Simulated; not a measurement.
# LuC2: the cost of one run

Program: an electronic-structure code. Level of theory: DFT PBE, with the methods named in each step. These are calculated values, not measurements.

3 further runs of the same task are left out: 3 that didn't finish.

### Step 1. The starting structure

The structure is tetragonal, space group I4/mmm (No. 139). Conventional cell: a = 3.566 Å, b = 3.566 Å, c = 6.058 Å, α = 90.00°, β = 90.00°, γ = 90.00°. Lu (site symmetry 4/mmm) is surrounded by 10 C at 2.38 to 2.60 Å. Around C (site symmetry 4mm) lie 1 C at 1.31 Å.

Coordinates:

```cif
data_structure
_symmetry_space_group_name_H-M 'P 1'
_symmetry_Int_Tables_number 1
_cell_length_a 3.9411
_cell_length_b 3.9411
_cell_length_c 3.9411
_cell_angle_alpha 126.205
_cell_angle_beta 126.205
_cell_angle_gamma 79.552
_cell_volume 38.52
loop_
_atom_site_label
_atom_site_type_symbol
_atom_site_fract_x
_atom_site_fract_y
_atom_site_fract_z
_atom_site_occupancy
Lu1 Lu 0.00000 0.00000 0.00000 1
C1 C 0.60794 0.60794 0.00000 1
C2 C 0.39206 0.39206 0.00000 1
```

Atoms are numbered in the order of the input: Lu1, C2, C3.

### Step 2. Cell and atoms relaxed, PAW

input.yaml

```yaml
crystal:
  lattice:
    - [-1.782956, 1.782956, 3.02895]
    - [1.782956, -1.782956, 3.02895]
    - [1.782956, 1.782956, -3.02895]
  atoms:
    - { symbol: Lu, position: [0.0, 0.0, 0.0] }
    - { symbol: C, position: [0.607937, 0.607937, 0.0] }
    - { symbol: C, position: [0.392063, 0.392063, 0.0] }
kpoints:
  mp_grid: { grid: [14, 14, 14] }
scf:
  occupations: { method: fermi_dirac, width: 0.05 }
hamiltonian:
  xc: pbe
  pseudopotentials: { kind: paw }
output:
  forces: true
  stress: true
relax:
  f_tol: 0.005
  max_steps: 50
  cell: {}
```

On the command line:

```console
$ dft run input.yaml --threads 1 --pin off --max-ram 3072MiB --backend cpu --events-out ev --progress --plain --runs-dir out
```

**Question.** How long does this run take on 1 thread of Arm Neoverse V1, shared host, and how much memory does it need?

About 54 s, with a peak of 0.47 GiB.
